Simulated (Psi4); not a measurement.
# CH2ClI (chloroiodomethane) at CCSD/def2-SVPD (core potential)

What is the vertical singlet–triplet gap of CH2ClI (chloroiodomethane) at CCSD/def2-SVPD (core potential)? 

Program for the calculation: Psi4 1.11.

1 further run of the same task is left out (set aside as unsound or not needed).

### Step 1. The structure to begin with

CH2ClI has 5 atoms, charge 0, and is taken as a singlet. As SMILES, `ClCI`. The shape is that of a PBE0-D4/def2-TZVP optimisation.

Bond lengths: Cl1–C2 1.754 Å, C2–I3 2.135 Å, C2–H4 1.085 Å, C2–H5 1.085 Å. Angles: Cl1–C2–I3 113.9°, Cl1–C2–H4 109.1°, Cl1–C2–H5 109.1°, I3–C2–H4 106.6°, I3–C2–H5 106.6°, H4–C2–H5 111.6°.

### Step 2. A single-point energy at CCSD/def2-SVPD (core potential)

ch2cli.json

```json
{
 "schema_name": "qcschema_input",
 "schema_version": 1,
 "molecule": {
  "schema_name": "qcschema_molecule",
  "schema_version": 2,
  "symbols": ["Cl", "C", "I", "H", "H"],
  "geometry": [-2.8006875, 0.36615333, 1.64037676, -0.11457409, 0.19301663, -0.29307762, 2.93638873, -1.89048202, 1.3282318, 0.58727019, 2.08822296, -0.63462672, -0.60835953, -0.7569109, -2.04090421],
  "molecular_charge": 0,
  "molecular_multiplicity": 1,
  "fix_symmetry": "c1"
 },
 "driver": "energy",
 "model": {
  "method": "ccsd",
  "basis": "def2-SVPD"
 },
 "keywords": {
  "puream": true,
  "e_convergence": 1e-09,
  "d_convergence": 1e-08,
  "scf_type": "pk",
  "num_frozen_docc": 10
 }
}
```

Command:

```bash
$ psi4 --qcschema ch2cli.json -n 1 --memory 2200MB
```

stdout:

```text
Psi4 1.11 release

   => Loading Basis Set <=

    Name: DEF2-SVPD
    Role: ORBITAL
    Keyword: BASIS

    !!!  WARNING: ECP capability is in beta. Please check occupations closely.  !!!

         ---------------------------------------------------------
                                   SCF
                              RHF Reference
                        1 Threads,   2098 MiB Core
         ---------------------------------------------------------

  ==> Geometry <==

    Molecular point group: c1
    Full point group: C1

    Geometry (in Bohr), charge = 0, multiplicity = 1:

       Center              X                  Y                   Z               Mass
    ------------   -----------------  -----------------  -----------------  -----------------
         CL          -4.354553451988     1.636549793440     0.391252132609    34.968852682000
         C           -1.668440041988     1.463413093440    -1.542202247391    12.000000000000
         I            1.382522778012    -0.620085556560     0.079107172609   126.904471900000
         H           -0.966595761988     3.358619423440    -1.883751347391     1.007825032230
         H           -2.162225481988     0.513485563440    -3.290028837391     1.007825032230

  Running in c1 symmetry.

  Rotational constants: A =      0.94104  B =      0.05397  C =      0.05155 [cm^-1]
  Rotational constants: A =  28211.73565  B =   1617.89589  C =   1545.33247 [MHz]
  Nuclear repulsion =  160.591349074183597

  Charge       = 0
  Multiplicity = 1
  Electrons    = 50
  Nalpha       = 25
  Nbeta        = 25

  ==> Algorithm <==

  SCF Algorithm Type is PK.
  DIIS enabled.
  MOM disabled.
  Fractional occupation disabled.
  Guess Type is SAD.
  Energy threshold   = 1.00e-09
  Density threshold  = 1.00e-08
  Integral threshold = 1.00e-12

  ==> Primary Basis <==

  Basis Set: DEF2-SVPD
    Blend: DEF2-SVPD
    Number of shells: 40
    Number of basis functions: 98
    Number of Cartesian functions: 105
    Spherical Harmonics?: true
    Max angular momentum: 2

  Core potential: DEF2-SVPD
    Number of shells: 4
    Number of ECP primitives: 29
    Number of ECP core electrons: 28
    Max angular momentum: 3

  ==> Integral Setup <==

  Using in-core PK algorithm.
   Calculation information:
      Number of atoms:                   5
      Number of AO shells:              40
      Number of primitives:             73
      Number of atomic orbitals:       105
      Number of basis functions:        98

      Integral cutoff                 1.00e-12
      Number of threads:                 1

  Performing in-core PK
  Using 23537052 doubles for integral storage.
  We computed 325360 shell quartets total.
  Whereas there are 336610 unique shell quartets.

  ==> DiskJK: Disk-Based J/K Matrices <==

    J tasked:                  Yes
    K tasked:                  Yes
    wK tasked:                  No
    Memory [MiB]:             1573
    Schwarz Cutoff:          1E-12

  Minimum eigenvalue in the overlap matrix is 4.9916248433E-04.
  Reciprocal condition number of the overlap matrix is 6.5130109360E-05.
    Using symmetric orthogonalization.

  ==> Pre-Iterations <==

  SCF Guess: Superposition of Atomic Densities via on-the-fly atomic UHF (no occupation information).

   -------------------------
    Irrep   Nso     Nmo
   -------------------------
     A         98      98
   -------------------------
    Total      98      98
   -------------------------

  ==> Iterations <==

                        Total Energy        Delta E     RMS |[F,P]|

   @RHF iter SAD:  -792.48225803880302   -7.92482e+02   0.00000e+00
   @RHF iter   1:  -794.72169040612118   -2.23943e+00   6.91073e-03 DIIS/ADIIS
   @RHF iter   2:  -794.96233992219959   -2.40650e-01   3.23474e-03 DIIS/ADIIS
   @RHF iter   3:  -795.00198537211304   -3.96454e-02   3.93282e-04 DIIS/ADIIS
   @RHF iter   4:  -795.00325086144881   -1.26549e-03   1.86892e-04 DIIS/ADIIS
   @RHF iter   5:  -795.00350551039628   -2.54649e-04   5.21984e-05 DIIS
   @RHF iter   6:  -795.00353585773962   -3.03473e-05   9.88264e-06 DIIS
   @RHF iter   7:  -795.00353728710945   -1.42937e-06   3.20893e-06 DIIS
   @RHF iter   8:  -795.00353744640290   -1.59293e-07   9.57936e-07 DIIS
   @RHF iter   9:  -795.00353746515179   -1.87489e-08   2.02764e-07 DIIS
   @RHF iter  10:  -795.00353746600433   -8.52538e-10   7.57742e-08 DIIS
   @RHF iter  11:  -795.00353746614167   -1.37334e-10   2.50642e-08 DIIS
   @RHF iter  12:  -795.00353746615997   -1.83036e-11   6.14688e-09 DIIS
  Energy and wave function converged.

  ==> Post-Iterations <==

    Orbital Energies [Eh]
    ---------------------

    Doubly Occupied:

       1A   -104.821548     2A    -11.357454     3A    -10.581459
       4A     -8.056612     5A     -8.053070     6A     -8.052972
       7A     -7.747634     8A     -5.604479     9A     -5.591699
      10A     -5.591522    11A     -2.300095    12A     -2.294412
      13A     -2.294240    14A     -2.281042    15A     -2.281041
      16A     -1.163216    17A     -0.966417    18A     -0.844950
      19A     -0.666878    20A     -0.600753    21A     -0.541748
      22A     -0.461698    23A     -0.435370    24A     -0.377752
      25A     -0.377709

    Virtual:

      26A      0.047142    27A      0.079230    28A      0.088230
      29A      0.098478    30A      0.101944    31A      0.127663
      32A      0.145953    33A      0.147489    34A      0.166076
      35A      0.185001    36A      0.205208    37A      0.214556
      38A      0.220621    39A      0.241478    40A      0.252115
      41A      0.266247    42A      0.284432    43A      0.320846
      44A      0.322240    45A      0.362572    46A      0.379763
      47A      0.383458    48A      0.413175    49A      0.415198
      50A      0.445301    51A      0.461138    52A      0.474472
      53A      0.489539    54A      0.501286    55A      0.502257
      56A      0.524664    57A      0.537526    58A      0.555555
      59A      0.559511    60A      0.695637    61A      0.718575
      62A      0.740359    63A      0.804402    64A      0.810416
      65A      0.835133    66A      0.859490    67A      0.920985
      68A      0.969192    69A      1.009979    70A      1.078181
      71A      1.094685    72A      1.097725    73A      1.133085
      74A      1.177424    75A      1.223337    76A      1.225345
      77A      1.237177    78A      1.318768    79A      1.373379
      80A      1.378430    81A      1.528190    82A      1.585928
      83A      1.797108    84A      1.818135    85A      1.846826
      86A      2.004468    87A      2.211482    88A      2.239143
      89A      2.338742    90A      2.530605    91A      2.544945
      92A      2.698133    93A      3.185402    94A      3.345641
      95A     19.446993    96A     19.485263    97A     20.072399
      98A     56.812323

    Final Occupation by Irrep:
              A
    DOCC [    25 ]
    NA   [    25 ]
    NB   [    25 ]

  @RHF Final Energy:  -795.00353746615997

   => Energetics <=

    Nuclear Repulsion Energy =            160.5913490741835972
    One-Electron Energy =               -1524.4982342371340565
    Two-Electron Energy =                 568.9033476967904335
    Total Energy =                       -795.0035374661599690

Computation Completed

Properties will be evaluated at   0.000000,   0.000000,   0.000000 [a0]

Properties computed using the SCF density matrix

 Multipole Moments:

 ------------------------------------------------------------------------------------
     Multipole            Electronic (a.u.)      Nuclear  (a.u.)        Total (a.u.)
 ------------------------------------------------------------------------------------

 L = 1.  Multiply by 2.5417464519 to convert [e a0] to [Debye]
 Dipole X            :         52.7140219          -52.6038007            0.1102212
 Dipole Y            :        -24.7407157           24.9717911            0.2310754
 Dipole Z            :          5.2368133           -5.7980281           -0.5612148
 Magnitude           :                                                    0.6168521

 ------------------------------------------------------------------------------------

	total time  =          4 seconds =       0.07 minutes
 MINTS: Wrapper to libmints.

   Calculation information:
      Number of threads:                 1
      Number of atoms:                   5
      Number of AO shells:              40
      Number of SO shells:              40
      Number of primitives:             73
      Number of atomic orbitals:       105
      Number of basis functions:        98

      Number of irreps:                  1
      Integral cutoff                 1.00e-12
      Number of functions per irrep: [  98 ]

 OEINTS: Overlap, kinetic, potential, dipole, and quadrupole integrals
         stored in file 35.

      Computing two-electron integrals...done
      Computed 11186493 non-zero two-electron integrals.
        Stored in file 33.

	Wfn Parameters:
	--------------------
	Wavefunction         = CCSD
	Number of irreps     = 1
	Number of MOs        = 98
	Number of active MOs = 88
	AO-Basis             = NONE
	Semicanonical        = false
	Reference            = RHF
	Print Level          = 1

	IRREP	# MOs	# FZDC	# DOCC	# SOCC	# VIRT	# FZVR
	-----	-----	------	------	------	------	------
	 A	   98	    10	    15	    0	    73	    0
	Transforming integrals...
	IWL integrals will be deleted.
	(OO|OO)...
	Presorting SO-basis two-electron integrals.
	Sorting File: SO Ints (nn|nn) nbuckets = 1
	Constructing frozen core operators
	Starting first half-transformation.
	Sorting half-transformed integrals.
	First half integral transformation complete.
	Starting second half-transformation.
	Two-electron integral transformation complete.
	(OO|OV)...
	Starting second half-transformation.
	Two-electron integral transformation complete.
	(OO|VV)...
	Starting second half-transformation.
	Two-electron integral transformation complete.
	(OV|OO)...
	Starting first half-transformation.
	Sorting half-transformed integrals.
	First half integral transformation complete.
	Starting second half-transformation.
	Two-electron integral transformation complete.
	(OV|OV)...
	Starting second half-transformation.
	Two-electron integral transformation complete.
	(OV|VV)...
	Starting second half-transformation.
	Two-electron integral transformation complete.
	(VV|OO)...
	Starting first half-transformation.
	Sorting half-transformed integrals.
	First half integral transformation complete.
	Starting second half-transformation.
	Two-electron integral transformation complete.
	(VV|OV)...
	Starting second half-transformation.
	Two-electron integral transformation complete.
	(VV|VV)...
	Starting second half-transformation.
	Two-electron integral transformation complete.
	Frozen core energy     =   -764.13803047718034

	Size of irrep 0 of <ab|cd> integrals:     28.398 (MW) /    227.186 (MB)
	Total:                                    28.398 (MW) /    227.186 (MB)

	Size of irrep 0 of <ia|bc> integrals:      5.835 (MW) /     46.682 (MB)
	Total:                                     5.835 (MW) /     46.682 (MB)

	Size of irrep 0 of tijab amplitudes:       1.199 (MW) /      9.592 (MB)
	Total:                                     1.199 (MW) /      9.592 (MB)

	Nuclear Rep. energy          =    160.59134907418360
	SCF energy                   =   -795.00353746615997
	One-electron energy          =   -347.13906999732438
	Two-electron energy          =    155.68221393416067
	Reference energy             =   -795.00353746616042

	total time  =          7 seconds =       0.12 minutes
            **************************
            *                        *
            *        CCENERGY        *
            *                        *
            **************************

    Nuclear Rep. energy (wfn)     =  160.591349074183597
    SCF energy          (wfn)     = -795.003537466159969
    Reference energy    (file100) = -795.003537466160424

    Input parameters:
    -----------------
    Wave function   =     CCSD
    Reference wfn   =     RHF
    Brueckner       =     No
    Memory (Mbytes) =     2200.0
    Maxiter         =     50
    R_Convergence   =     1.0e-07
    E_Convergence   =     1.0e-09
    Restart         =     Yes
    DIIS            =     Yes
    AO Basis        =     NONE
    ABCD            =     NEW
    Cache Level     =     2
    Cache Type      =     LOW
    Print Level     =     1
    Num. of threads =     1
    # Amps to Print =     10
    Print MP2 Amps? =     No
    Analyze T2 Amps =     No
    Print Pair Ener =     No
    Local CC        =     No
    SCS-MP2         =     False
    SCSN-MP2        =     False
    SCS-CCSD        =     False

MP2 correlation energy -0.4260117154716730
                Solving CC Amplitude Equations
                ------------------------------
  Iter             Energy              RMS        T1Diag      D1Diag    New D1Diag    D2Diag
  ----     ---------------------    ---------   ----------  ----------  ----------   --------
     0        -0.426011715471673    0.000e+00    0.000000    0.000000    0.000000    0.143697
     1        -0.443433714653672    6.354e-02    0.006879    0.021911    0.021911    0.149243
     2        -0.454360170262211    2.101e-02    0.007370    0.022955    0.022955    0.158535
     3        -0.456101220657336    7.570e-03    0.008344    0.025946    0.025946    0.161271
     4        -0.456109353087295    1.787e-03    0.008472    0.026290    0.026290    0.162089
     5        -0.456131642809791    6.381e-04    0.008520    0.026415    0.026415    0.162361
     6        -0.456131555095875    1.948e-04    0.008533    0.026452    0.026452    0.162401
     7        -0.456131326077852    8.220e-05    0.008537    0.026458    0.026458    0.162404
     8        -0.456131762263335    3.161e-05    0.008539    0.026463    0.026463    0.162401
     9        -0.456131698473946    1.214e-05    0.008540    0.026463    0.026463    0.162399
    10        -0.456131360085909    4.946e-06    0.008540    0.026463    0.026463    0.162398
    11        -0.456131407724389    2.189e-06    0.008540    0.026463    0.026463    0.162398
    12        -0.456131378537811    9.048e-07    0.008540    0.026463    0.026463    0.162398
    13        -0.456131408914726    3.745e-07    0.008540    0.026463    0.026463    0.162398
    14        -0.456131414711516    1.126e-07    0.008540    0.026463    0.026463    0.162398
    15        -0.456131416437184    3.960e-08    0.008540    0.026463    0.026463    0.162398
    16        -0.456131416864353    1.370e-08    0.008540    0.026463    0.026463    0.162398
    17        -0.456131416803536    4.723e-09    0.008540    0.026463    0.026463    0.162398

    Iterations converged.

    Largest TIA Amplitudes:
             13   8         0.0095512544
             10   6         0.0095273670
             10  17        -0.0086550538
             10  16         0.0083325695
              9  51        -0.0077725121
             14  12         0.0077440653
             10  40        -0.0073248813
             13   1         0.0071781631
              9  29         0.0070869080
             12  47        -0.0064256225

    Largest TIjAb Amplitudes:
      9   9  13  13        -0.0300778875
     14  14  35  35        -0.0202659411
     13  13  38  38        -0.0199950717
     11  11  49  49        -0.0198670938
     14  14  37  37        -0.0188289873
     14  14  12  12        -0.0184349971
     13  13  37  37        -0.0181812468
     12  12   0   0        -0.0177940654
     11  11  50  50        -0.0174919547
     12  12   4   4        -0.0167701681

    SCF energy       (wfn)                    = -795.003537466159969
    Reference energy (file100)                = -795.003537466160424

    Opposite-spin MP2 correlation energy      =   -0.311724128446363
    Same-spin MP2 correlation energy          =   -0.114287587025310
    Singles MP2 correlation energy            =   -0.000000000000000
    MP2 correlation energy                    =   -0.426011715471673
      * MP2 total energy                      = -795.429549181632069

    Opposite-spin CCSD correlation energy     =   -0.349761757076581
    Same-spin CCSD correlation energy         =   -0.106369659726955
    Singles CCSD correlation energy           =    0.000000000000000
    CCSD correlation energy                   =   -0.456131416803536
      * CCSD total energy                     = -795.459668882963911

    Psi4 run time: 0:00:44.48
```

The result, in JSON:

```text
{
 "driver": "energy",
 "model": {
  "method": "ccsd",
  "basis": "def2-SVPD"
 },
 "success": true,
 "return_result": -795.4596688829639,
 "properties": {
  "calcinfo_nbasis": 98,
  "calcinfo_nmo": 98,
  "calcinfo_nalpha": 25,
  "calcinfo_nbeta": 25,
  "calcinfo_natom": 5,
  "nuclear_repulsion_energy": 160.5913490741836,
  "return_energy": -795.4596688829639,
  "scf_one_electron_energy": -1524.498234237134,
  "scf_two_electron_energy": 568.9033476967904,
  "scf_dipole_moment": [0.11022121414250563, 0.23107538031075947, -0.5612147583502534],
  "scf_total_energy": -795.00353746616,
  "scf_iterations": 12,
  "mp2_same_spin_correlation_energy": -0.11428758702530978,
  "mp2_opposite_spin_correlation_energy": -0.3117241284463632,
  "mp2_singles_energy": -2.211685428528037e-26,
  "mp2_doubles_energy": -0.426011715471673,
  "mp2_correlation_energy": -0.426011715471673,
  "mp2_total_energy": -795.4295491816321,
  "ccsd_same_spin_correlation_energy": -0.10636965972695461,
  "ccsd_opposite_spin_correlation_energy": -0.3497617570765809,
  "ccsd_singles_energy": 0.0,
  "ccsd_doubles_energy": -0.4561314168035355,
  "ccsd_correlation_energy": -0.45613141680353564,
  "ccsd_total_energy": -795.4596688829639,
  "ccsd_iterations": 17
 }
}
```

Run time: 46 s. Hardware: 1 thread of Intel Xeon Platinum 8259CL at 2.50GHz (Skylake/Cascade Lake), shared host; peak memory 0.74 GiB.

(Part 1 of 2 ends here.)
